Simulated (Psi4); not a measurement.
# PBE0/cc-pVQZ (density fitting, sweep point 5) run of BHSClF (SMILES FB(S)Cl)

Aim: the vertical ionisation energy of BHSClF at PBE0/cc-pVQZ (density fitting, sweep point 5), from 2 runs. 

Program for the calculation: Psi4 1.11.

### Step 1. Starting point

BHSClF: 5 atoms, total charge 0, spin state singlet. As SMILES, `FB(S)Cl`. The coordinates come from a PBE0-D4/def2-TZVP relaxation. This is one conformer, not always the lowest.

Bond lengths: F1–B2 1.319 Å, B2–S3 1.794 Å, B2–Cl4 1.749 Å, S3–H5 1.344 Å. Angles: F1–B2–S3 121.9°, F1–B2–Cl4 118.8°, S3–B2–Cl4 119.3°, B2–S3–H5 95.1°.

### Step 2. A single-point energy at PBE0/cc-pVQZ (density fitting, sweep point 5)

bclfhs.in

```
memory 1600 mb

molecule geom {
  0 1
  F     -0.530000    -1.166500     0.714900
  B     -0.425100    -0.151000    -0.119600
  S      1.059600     0.851000    -0.211000
  Cl    -1.776300     0.224400    -1.165000
  H      1.721700     0.168500     0.739200
  symmetry c1
}

set basis cc-pVQZ
set puream true
set scf_type df
set dft_radial_points 99
set dft_spherical_points 590

e_tot = energy("pbe0")
```

Command:

```sh
$ psi4 bclfhs.in bclfhs.out -n 1
```

bclfhs.out, cut to the lines that bear on the results:

```text
[...]
  Running in c1 symmetry.
[...]
  Nuclear repulsion =  184.437112351664581
[...]
  Multiplicity = 1
[...]
  Nalpha       = 24
  Nbeta        = 24
[...]
    Number of basis functions: 258
[...]
   @DF-RKS iter   1:  -983.40590152713764   -2.02830e-01   2.01226e-03 ADIIS/DIIS
[...]
   @DF-RKS iter   8:  -983.50275674405532   -1.26899e-07   2.18104e-07 DIIS
[...]
    Orbital Energies [Eh]
    ---------------------
    Doubly Occupied:
       1A   -101.748086     2A    -89.077645     3A    -24.799715
       4A     -9.552768     5A     -8.036637     6A     -7.285892
       7A     -7.281532     8A     -7.280254     9A     -6.910188
      10A     -5.973656    11A     -5.970008    12A     -5.967687
      13A     -1.274381    14A     -0.880020    15A     -0.787643
      16A     -0.594411    17A     -0.517350    18A     -0.506183
      19A     -0.505570    20A     -0.425646    21A     -0.375462
      22A     -0.373150    23A     -0.352298    24A     -0.309178
[...]
  @DF-RKS Final Energy:  -983.50275674405532
   => Energetics <=
    Nuclear Repulsion Energy =            184.4371123516645810
    One-Electron Energy =               -1725.6671865884291037
    Two-Electron Energy =                 609.4637335625550350
    DFT Exchange-Correlation Energy =     -51.7364160698458662
    Empirical Dispersion Energy =           0.0000000000000000
    VV10 Nonlocal Energy =                  0.0000000000000000
    Total Energy =                       -983.5027567440553184
[...]
 Multipole Moments:
 ------------------------------------------------------------------------------------
     Multipole            Electronic (a.u.)      Nuclear  (a.u.)        Total (a.u.)
 ------------------------------------------------------------------------------------
 L = 1.  Multiply by 2.5417464519 to convert [e a0] to [Debye]
 Dipole X            :         -2.9748224            3.3949842            0.4201618
 Dipole Y            :         -1.4125971            1.4345763            0.0219792
 Dipole Z            :         -0.3392203            0.5429553            0.2037349
 Magnitude           :                                                    0.4674687
[...]
```

Wall time 19 s (1 thread of AMD EPYC 9R45 (Zen 5), shared host); peak memory 1.4 GiB.

### Step 3. The doublet cation, same level

calc.in

```
memory 1600 mb

molecule molecule1 {
  1 2
  F     -0.530000    -1.166500     0.714900
  B     -0.425100    -0.151000    -0.119600
  S      1.059600     0.851000    -0.211000
  Cl    -1.776300     0.224400    -1.165000
  H      1.721700     0.168500     0.739200
  symmetry c1
}

set basis cc-pVQZ
set reference uks
set puream true
set scf_type df
set dft_radial_points 99
set dft_spherical_points 590
set maxiter 150

result, w = energy("pbe0", return_wfn=True)
```

Command:

```sh
$ psi4 -n 1 calc.in calc.out
```

calc.out, cut to the lines that bear on the results:

```text
[...]
  Running in c1 symmetry.
[...]
  Nuclear repulsion =  184.437112351664581
[...]
  Multiplicity = 2
[...]
  Nalpha       = 24
  Nbeta        = 23
[...]
    Number of basis functions: 258
[...]
   @DF-UKS iter   1:  -983.04805284379154    1.55019e-01   1.67416e-03 ADIIS/DIIS
[...]
   @DF-UKS iter  10:  -983.10869813079660   -3.21424e-07   9.56369e-07 DIIS
[...]
   @S^2 Observed:                7.596453888E-01
[...]
    Orbital Energies [Eh]
    ---------------------
    Alpha Occupied:
       1A   -101.982042     2A    -89.410851     3A    -25.010693
       4A     -9.783988     5A     -8.366023     6A     -7.516441
       7A     -7.516424     8A     -7.509991     9A     -7.146453
      10A     -6.309303    11A     -6.299027    12A     -6.295291
      13A     -1.481514    14A     -1.115584    15A     -1.086615
      16A     -0.807515    17A     -0.767494    18A     -0.731199
      19A     -0.715575    20A     -0.678489    21A     -0.640540
      22A     -0.624775    23A     -0.589569    24A     -0.568674
    Alpha Virtual:
      25A     -0.263745    26A     -0.237578    27A     -0.183002
[...]
  @DF-UKS Final Energy:  -983.10869813079660
   => Energetics <=
    Nuclear Repulsion Energy =            184.4371123516645810
    One-Electron Energy =               -1713.4932122101567984
    Two-Electron Energy =                 597.4346362572978251
    DFT Exchange-Correlation Energy =     -51.4872345296022544
    Empirical Dispersion Energy =           0.0000000000000000
    VV10 Nonlocal Energy =                  0.0000000000000000
    Total Energy =                       -983.1086981307965971
[...]
 Multipole Moments:
 ------------------------------------------------------------------------------------
     Multipole            Electronic (a.u.)      Nuclear  (a.u.)        Total (a.u.)
 ------------------------------------------------------------------------------------
 L = 1.  Multiply by 2.5417464519 to convert [e a0] to [Debye]
 Dipole X            :         -1.7265129            3.3949842            1.6684712
 Dipole Y            :         -0.7154885            1.4345763            0.7190878
 Dipole Z            :         -0.2884978            0.5429553            0.2544575
 Magnitude           :                                                    1.8345659
[...]
```

It took 38 s on 1 thread of AMD EPYC 9R45 (Zen 5), shared host; peak memory 1.4 GiB.

### Step 4. Results

Level: PBE0/cc-pVQZ (density fitting, sweep point 5).

| quantity | value |
| --- | --- |
| singlet BHSClF: total energy | -983.50276 Eh |
| singlet BHSClF: dipole moment | 1.19 D |
| singlet BHSClF: HOMO energy | -8.41 eV |
| singlet BHSClF: LUMO energy | -0.70 eV |
| singlet BHSClF: HOMO–LUMO gap | 7.72 eV |
| doublet cation: total energy | -983.10870 Eh |
| doublet cation: HOMO energy (highest over α and β) | -15.38 eV |
| doublet cation: LUMO energy (lowest over α and β) | -12.98 eV |
| doublet cation: ⟨S²⟩ | 0.760 |
| vertical ionisation energy (to the doublet cation) | 10.723 eV |

What this shows: The vertical ionisation energy comes to 10.72 eV (1035 kJ/mol). −ε(HOMO) before ionisation, 8.41 eV, is 2.31 eV below this ionisation energy.
